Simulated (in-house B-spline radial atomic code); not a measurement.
# Hs⁷⁶⁺: excited configurations in jj coupling

Aim: the energies of several excited configurations of Hs⁷⁶⁺ above a reference configuration, each from its own self-consistent run.

Program: in-house B-spline radial atomic code version 1. Level of theory: Dirac-Hartree-Fock, average of configuration, Fermi nucleus, basis-set limit. These are calculated values, not measurements, unless marked.

## Step 1: Starting point

- element: hassium (Z = 108)
- charge: +76
- electrons: 32
- configuration: 1s2 2s2 2p6 3s2 3p6 3d10 4s2 4p-2
- Hamiltonian: Dirac-Coulomb
- nucleus: Fermi, rms radius 5.967 fm

In configurations, a minus sign after the shell means j = l − 1/2 and a plus sign j = l + 1/2; the count of electrons follows.

Settings of the run:

```ini
Z = 108
electrons = 32.0
configuration = 1s2 2s2 2p6 3s2 3p6 3d10 4s2 4p-2
hamiltonian = dirac
method = hf
spin_polarised = False
nucleus = fermi
rms_radius = 5.966643181944908
mass_number = 269
atomic_mass = 269.133649
speed_of_light = 137.035999084
```

From the earlier run of the reference: total energy -37202.458381 hartree. Levels, eight at most:

```
orbital  occupation  energy (eV)  <r> (bohr)
  2p3/2           4     -30477.9     0.04643
  3s1/2           2     -14447.8      0.1120
  3p1/2           2     -13993.5      0.1038
  3p3/2           4     -11753.4      0.1248
  3d3/2           4     -11086.4      0.1065
  3d5/2           6     -10680.7      0.1123
  4s1/2           2     -7056.62      0.2235
  4p1/2           2     -6857.08      0.2178
```

## Step 2: Run with 1s2 2s2 2p6 3s2 3p6 3d10 4s2 4p-1 4d-1

Changes to the settings of step 1:

```diff
@@ -2,3 +2,3 @@
 electrons = 32.0
-configuration = 1s2 2s2 2p6 3s2 3p6 3d10 4s2 4p-2
+configuration = 1s2 2s2 2p6 3s2 3p6 3d10 4s2 4p-1 4d-1
 hamiltonian = dirac
```

Results of the run (chosen fields of its result record, rounded):

```text
{
  "status": "converged",
  "iterations": 8,
  "energy [hartree]": {"total": -37163.4018161, "kinetic": 52815.2672774, "nuclear": -94784.2289234, "coulomb": 5217.44831295, "exact_exchange": -411.888483004},
  "breit [hartree]": {"gaunt": 70.92048, "retardation": -6.878924, "frequency_dependence": -2.034355},
  "qed [hartree]": {"self_energy": 71.19439, "uehling": -23.71227, "wichmann_kroll": 1.463974},
  "recoil [hartree]": 0.04175773,
  "total_with_corrections [hartree]": -37052.4067622,
  "orbitals [hartree, bohr; first row names the columns]": [
    ["name", "occ", "eps", "<r>"],
    ["1s1/2", 2.0, -6611.9216, 0.010516],
    ["2s1/2", 2.0, -1484.1495, 0.043091],
    ["2p1/2", 2.0, -1446.8512, 0.033852],
    ["2p3/2", 4.0, -1120.3634, 0.046421],
    ["3s1/2", 2.0, -531.16567, 0.11199],
    ["3p1/2", 2.0, -514.32272, 0.10393],
    ["3p3/2", 4.0, -432.14837, 0.12475],
    ["3d3/2", 4.0, -407.6956, 0.10642],
    ["3d5/2", 6.0, -392.70994, 0.11224],
    ["4s1/2", 2.0, -259.21835, 0.22355],
    ["4p1/2", 1.0, -252.56205, 0.21765],
    ["4d3/2", 1.0, -212.93253, 0.23321]
  ],
  "sum_r [bohr^k]": {"-1": 878.2393, "1": 3.288545, "2": 0.5154968},
  "energy_minus_base [hartree]": 39.0565653,
  "energy_minus_base_with_corrections [hartree]": 38.6560619
}
```

Run time: 0.39 s. Hardware: 1 thread, shared host.

energy_minus_base is the energy less that of the reference run.

## Step 3: Run with 1s2 2s2 2p6 3s2 3p6 3d-4 3d+5 4s2 4p+3

Changes to the settings of step 2:

```diff
@@ -2,3 +2,3 @@
 electrons = 32.0
-configuration = 1s2 2s2 2p6 3s2 3p6 3d10 4s2 4p-1 4d-1
+configuration = 1s2 2s2 2p6 3s2 3p6 3d-4 3d+5 4s2 4p+3
 hamiltonian = dirac
```

From the record:

```text
{
  "status": "converged",
  "iterations": 8,
  "energy [hartree]": {"total": -36976.5510601, "kinetic": 52557.9759287, "nuclear": -94221.1222452, "coulomb": 5090.56869956, "exact_exchange": -403.973443191},
  "breit [hartree]": {"gaunt": 70.52816, "retardation": -6.887336, "frequency_dependence": -2.168583},
  "qed [hartree]": {"self_energy": 71.28847, "uehling": -23.68055, "wichmann_kroll": 1.461756},
  "recoil [hartree]": 0.04225354,
  "total_with_corrections [hartree]": -36865.9668873,
  "orbitals [hartree, bohr; first row names the columns]": [
    ["name", "occ", "eps", "<r>"],
    ["1s1/2", 2.0, -6617.0026, 0.010517],
    ["2s1/2", 2.0, -1489.3115, 0.04308],
    ["2p1/2", 2.0, -1451.751, 0.033855],
    ["2p3/2", 4.0, -1125.5099, 0.046386],
    ["3s1/2", 2.0, -534.78309, 0.11168],
    ["3p1/2", 2.0, -517.9557, 0.10367],
    ["3p3/2", 4.0, -435.43815, 0.1243],
    ["3d3/2", 4.0, -411.46326, 0.10598],
    ["3d5/2", 5.0, -396.50386, 0.11175],
    ["4s1/2", 2.0, -261.15893, 0.22284],
    ["4p3/2", 3.0, -224.62192, 0.24603]
  ],
  "sum_r [bohr^k]": {"-1": 873.0247, "1": 3.454751, "2": 0.5880236},
  "energy_minus_base [hartree]": 225.907321,
  "energy_minus_base_with_corrections [hartree]": 225.095937
}
```

It took 0.37 s on 1 thread, shared host.

## Step 4: Configuration 1s2 2s2 2p6 3s2 3p6 3d10 4s2 4p-1 7s1

Changes to the settings of step 3:

```diff
@@ -2,3 +2,3 @@
 electrons = 32.0
-configuration = 1s2 2s2 2p6 3s2 3p6 3d-4 3d+5 4s2 4p+3
+configuration = 1s2 2s2 2p6 3s2 3p6 3d10 4s2 4p-1 7s1
 hamiltonian = dirac
```

From the record:

```text
{
  "status": "converged",
  "iterations": 8,
  "energy [hartree]": {"total": -37023.2495449, "kinetic": 52680.5848759, "nuclear": -94412.1201476, "coulomb": 5118.23208041, "exact_exchange": -409.946353564},
  "breit [hartree]": {"gaunt": 70.7075, "retardation": -6.845231, "frequency_dependence": -2.034838},
  "qed [hartree]": {"self_energy": 71.2662, "uehling": -23.73832, "wichmann_kroll": 1.46545},
  "recoil [hartree]": 0.04177118,
  "total_with_corrections [hartree]": -36912.3870126,
  "orbitals [hartree, bohr; first row names the columns]": [
    ["name", "occ", "eps", "<r>"],
    ["1s1/2", 2.0, -6615.5937, 0.010516],
    ["2s1/2", 2.0, -1487.7654, 0.043085],
    ["2p1/2", 2.0, -1450.4384, 0.033846],
    ["2p3/2", 4.0, -1123.9716, 0.046412],
    ["3s1/2", 2.0, -534.23715, 0.1119],
    ["3p1/2", 2.0, -517.41518, 0.10385],
    ["3p3/2", 4.0, -435.12107, 0.12462],
    ["3d3/2", 4.0, -410.69758, 0.10631],
    ["3d5/2", 6.0, -395.79299, 0.1121],
    ["4s1/2", 2.0, -261.41175, 0.22297],
    ["4p1/2", 1.0, -254.56121, 0.21705],
    ["7s1/2", 1.0, -72.76024, 0.79335]
  ],
  "sum_r [bohr^k]": {"-1": 874.7946, "1": 3.844713, "2": 1.154475},
  "energy_minus_base [hartree]": 179.208836,
  "energy_minus_base_with_corrections [hartree]": 178.675812
}
```

Run time: 0.43 s. Hardware: 1 thread, shared host.

## Step 5: Run with 1s2 2s2 2p6 3s2 3p6 3d-4 3d+5 4s2 4p-2 6s1

Changes to the settings of step 4:

```diff
@@ -2,3 +2,3 @@
 electrons = 32.0
-configuration = 1s2 2s2 2p6 3s2 3p6 3d10 4s2 4p-1 7s1
+configuration = 1s2 2s2 2p6 3s2 3p6 3d-4 3d+5 4s2 4p-2 6s1
 hamiltonian = dirac
```

From the record:

```text
{
  "status": "converged",
  "iterations": 8,
  "energy [hartree]": {"total": -36912.5722622, "kinetic": 52700.4972207, "nuclear": -94259.6798796, "coulomb": 5049.71300716, "exact_exchange": -403.102610418},
  "breit [hartree]": {"gaunt": 70.78847, "retardation": -6.830403, "frequency_dependence": -2.007373},
  "qed [hartree]": {"self_energy": 71.40849, "uehling": -23.80235, "wichmann_kroll": 1.469844},
  "recoil [hartree]": 0.04154709,
  "total_with_corrections [hartree]": -36801.5040376,
  "orbitals [hartree, bohr; first row names the columns]": [
    ["name", "occ", "eps", "<r>"],
    ["1s1/2", 2.0, -6617.7787, 0.010517],
    ["2s1/2", 2.0, -1490.7487, 0.043082],
    ["2p1/2", 2.0, -1453.5797, 0.033843],
    ["2p3/2", 4.0, -1126.815, 0.046394],
    ["3s1/2", 2.0, -536.04209, 0.11171],
    ["3p1/2", 2.0, -519.69893, 0.10352],
    ["3p3/2", 4.0, -436.50817, 0.12434],
    ["3d3/2", 4.0, -412.91357, 0.10597],
    ["3d5/2", 5.0, -397.77723, 0.11173],
    ["4s1/2", 2.0, -262.11675, 0.22232],
    ["4p1/2", 2.0, -254.88124, 0.21652],
    ["6s1/2", 1.0, -102.43637, 0.56378]
  ],
  "sum_r [bohr^k]": {"-1": 873.3845, "1": 3.712256, "2": 0.8437225},
  "energy_minus_base [hartree]": 289.886119,
  "energy_minus_base_with_corrections [hartree]": 289.558786
}
```

Wall time 0.56 s (1 thread, shared host).

Radial density 4πr²n(r) and radial functions P(r) = rR(r):

```csv
r (bohr),4πr²n,3d5/2,6s1/2
0.00109,63.99,0.0002,0.2829
0.00162,93.97,0.0005,0.3329
0.00241,130.1,0.0015,0.3728
0.00357,165.1,0.0045,0.3842
0.00530,187.1,0.0132,0.3392
0.00787,183.8,0.0380,0.2033
0.0117,162.9,0.1051,-0.0440
0.0173,162.4,0.2697,-0.3513
0.0257,198.4,0.6401,-0.5452
0.0381,201.8,1.3300,-0.3293
0.0566,158.3,2.3022,0.3540
0.0840,177.0,3.0457,0.7256
0.125,141.3,2.7385,-0.2124
0.185,57.26,1.4197,-0.8993
0.274,19.32,0.3283,0.7954
0.407,1.183,0.0225,0.3323
0.604,3.087,0.0003,-1.7563
0.896,0.2845,0.0000,-0.5332
1.33,0.0001947,0.0000,-0.0139
1.97,1.380e-10,0.0000,0.0000
```

Clear maxima of the radial density (full grid of the record): 0.0065, 0.031, 0.084, 0.60 bohr.

## Step 6: Run with 1s2 2s2 2p6 3s2 3p-2 3p+3 3d10 4s2 4p-1 4p+1 8f+1

Changes to the settings of step 5:

```diff
@@ -2,3 +2,3 @@
 electrons = 32.0
-configuration = 1s2 2s2 2p6 3s2 3p6 3d-4 3d+5 4s2 4p-2 6s1
+configuration = 1s2 2s2 2p6 3s2 3p-2 3p+3 3d10 4s2 4p-1 4p+1 8f+1
 hamiltonian = dirac
```

From the record:

```text
{
  "status": "converged",
  "iterations": 8,
  "energy [hartree]": {"total": -36789.3778723, "kinetic": 52416.3242442, "nuclear": -93815.753249, "coulomb": 5007.09477357, "exact_exchange": -397.043641121},
  "breit [hartree]": {"gaunt": 69.99962, "retardation": -6.743366, "frequency_dependence": -1.96577},
  "qed [hartree]": {"self_energy": 71.11881, "uehling": -23.72557, "wichmann_kroll": 1.464625},
  "recoil [hartree]": 0.04163675,
  "total_with_corrections [hartree]": -36679.1878871,
  "orbitals [hartree, bohr; first row names the columns]": [
    ["name", "occ", "eps", "<r>"],
    ["1s1/2", 2.0, -6620.837, 0.010516],
    ["2s1/2", 2.0, -1492.0643, 0.043072],
    ["2p1/2", 2.0, -1455.0643, 0.033831],
    ["2p3/2", 4.0, -1128.1049, 0.04642],
    ["3s1/2", 2.0, -536.69715, 0.1117],
    ["3p1/2", 2.0, -520.45503, 0.10363],
    ["3p3/2", 3.0, -437.94776, 0.12423],
    ["3d3/2", 4.0, -413.74713, 0.106],
    ["3d5/2", 6.0, -398.53948, 0.11174],
    ["4s1/2", 2.0, -263.06226, 0.22238],
    ["4p1/2", 1.0, -256.10931, 0.21632],
    ["4p3/2", 1.0, -226.6821, 0.24561],
    ["8f7/2", 1.0, -47.68727, 1.1317]
  ],
  "sum_r [bohr^k]": {"-1": 869.2723, "1": 4.296735, "2": 1.943677},
  "energy_minus_base [hartree]": 413.080509,
  "energy_minus_base_with_corrections [hartree]": 411.874937
}
```

Wall time 0.7 s (1 thread, shared host).

## Step 7: 1s2 2s2 2p6 3s2 3p6 3d10 4s2 4p-1 4p+1

Changes to the settings of step 6:

```diff
@@ -2,3 +2,3 @@
 electrons = 32.0
-configuration = 1s2 2s2 2p6 3s2 3p-2 3p+3 3d10 4s2 4p-1 4p+1 8f+1
+configuration = 1s2 2s2 2p6 3s2 3p6 3d10 4s2 4p-1 4p+1
 hamiltonian = dirac
```

From the record:

```text
{
  "status": "converged",
  "iterations": 8,
  "energy [hartree]": {"total": -37173.9870559, "kinetic": 52827.8501946, "nuclear": -94800.4953773, "coulomb": 5210.94268927, "exact_exchange": -412.284562556},
  "breit [hartree]": {"gaunt": 71.00228, "retardation": -6.904777, "frequency_dependence": -2.075976},
  "qed [hartree]": {"self_energy": 71.25923, "uehling": -23.71278, "wichmann_kroll": 1.464095},
  "recoil [hartree]": 0.04183686,
  "total_with_corrections [hartree]": -37062.9131557,
  "orbitals [hartree, bohr; first row names the columns]": [
    ["name", "occ", "eps", "<r>"],
    ["1s1/2", 2.0, -6611.884, 0.010517],
    ["2s1/2", 2.0, -1484.4129, 0.043092],
    ["2p1/2", 2.0, -1446.9651, 0.033853],
    ["2p3/2", 4.0, -1120.7031, 0.046419],
    ["3s1/2", 2.0, -531.43504, 0.11196],
    ["3p1/2", 2.0, -514.52953, 0.10392],
    ["3p3/2", 4.0, -432.44678, 0.12471],
    ["3d3/2", 4.0, -407.83214, 0.10641],
    ["3d5/2", 6.0, -392.98582, 0.11221],
    ["4s1/2", 2.0, -259.53903, 0.22354],
    ["4p1/2", 1.0, -252.44124, 0.21761],
    ["4p3/2", 1.0, -223.51351, 0.24705]
  ],
  "sum_r [bohr^k]": {"-1": 878.3899, "1": 3.301888, "2": 0.5222166},
  "energy_minus_base [hartree]": 28.4713255,
  "energy_minus_base_with_corrections [hartree]": 28.1496684
}
```

Wall time 0.42 s (1 thread, shared host).

## Step 8: Run with 1s2 2s2 2p6 3s2 3p6 3d10 4s2 4p+2

Changes to the settings of step 7:

```diff
@@ -2,3 +2,3 @@
 electrons = 32.0
-configuration = 1s2 2s2 2p6 3s2 3p6 3d10 4s2 4p-1 4p+1
+configuration = 1s2 2s2 2p6 3s2 3p6 3d10 4s2 4p+2
 hamiltonian = dirac
```

From the record:

```text
{
  "status": "converged",
  "iterations": 8,
  "energy [hartree]": {"total": -37145.2254998, "kinetic": 52704.170007, "nuclear": -94632.1719836, "coulomb": 5195.80317797, "exact_exchange": -413.026701229},
  "breit [hartree]": {"gaunt": 70.75259, "retardation": -6.906532, "frequency_dependence": -2.135004},
  "qed [hartree]": {"self_energy": 71.22234, "uehling": -23.672, "wichmann_kroll": 1.461147},
  "recoil [hartree]": 0.04217358,
  "total_with_corrections [hartree]": -37034.4607849,
  "orbitals [hartree, bohr; first row names the columns]": [
    ["name", "occ", "eps", "<r>"],
    ["1s1/2", 2.0, -6612.9959, 0.010516],
    ["2s1/2", 2.0, -1485.0543, 0.043088],
    ["2p1/2", 2.0, -1447.4612, 0.033855],
    ["2p3/2", 4.0, -1121.3666, 0.046412],
    ["3s1/2", 2.0, -531.92294, 0.11192],
    ["3p1/2", 2.0, -514.81078, 0.10392],
    ["3p3/2", 4.0, -432.96507, 0.12465],
    ["3d3/2", 4.0, -408.2494, 0.10637],
    ["3d5/2", 6.0, -393.46443, 0.11218],
    ["4s1/2", 2.0, -259.75268, 0.22353],
    ["4p3/2", 2.0, -223.67132, 0.24693]
  ],
  "sum_r [bohr^k]": {"-1": 876.8305, "1": 3.330303, "2": 0.537137},
  "energy_minus_base [hartree]": 57.2328815,
  "energy_minus_base_with_corrections [hartree]": 56.6020393
}
```

Run time: 0.4 s. Hardware: 1 thread, shared host.

## Step 9: The excitation energies

| net move | configuration | energy above the reference (eV) | with Breit, QED, recoil (eV) | largest <r> (bohr) |
| --- | --- | --- | --- | --- |
| 4p1/2 → 4p3/2 | 1s2 2s2 2p6 3s2 3p6 3d10 4s2 4p-1 4p+1 | 774.74 | 765.99 | 0.247 |
| 4p1/2 → 4d3/2 | 1s2 2s2 2p6 3s2 3p6 3d10 4s2 4p-1 4d-1 | 1062.78 | 1051.89 | 0.233 |
| 2×4p1/2 → 2×4p3/2 | 1s2 2s2 2p6 3s2 3p6 3d10 4s2 4p+2 | 1557.39 | 1540.22 | 0.247 |
| 4p1/2 → 7s | 1s2 2s2 2p6 3s2 3p6 3d10 4s2 4p-1 7s1 | 4876.52 | 4862.02 | 0.793 |
| 3d5/2, 2×4p1/2 → 3×4p3/2 | 1s2 2s2 2p6 3s2 3p6 3d-4 3d+5 4s2 4p+3 | 6147.25 | 6125.17 | 0.246 |
| 3d5/2 → 6s | 1s2 2s2 2p6 3s2 3p6 3d-4 3d+5 4s2 4p-2 6s1 | 7888.20 | 7879.30 | 0.564 |
| 3p3/2, 4p1/2 → 4p3/2, 8f7/2 | 1s2 2s2 2p6 3s2 3p-2 3p+3 3d10 4s2 4p-1 4p+1 8f+1 | 11240.5 | 11207.7 | 1.13 |

The energies run from 774.74 eV (4p1/2 → 4p3/2) to 11240.5 eV (3p3/2, 4p1/2 → 4p3/2, 8f7/2). 2 of them lie more than 2 % above the ionisation threshold that Koopmans' theorem gives (6857.08 eV), where such states can decay by emitting an electron. Two partly filled shells share a symmetry and can mix in the average, which may lower the energy, for: 3p3/2, 4p1/2 → 4p3/2, 8f7/2. These are averages over configurations, without correlation, not spectroscopic levels.
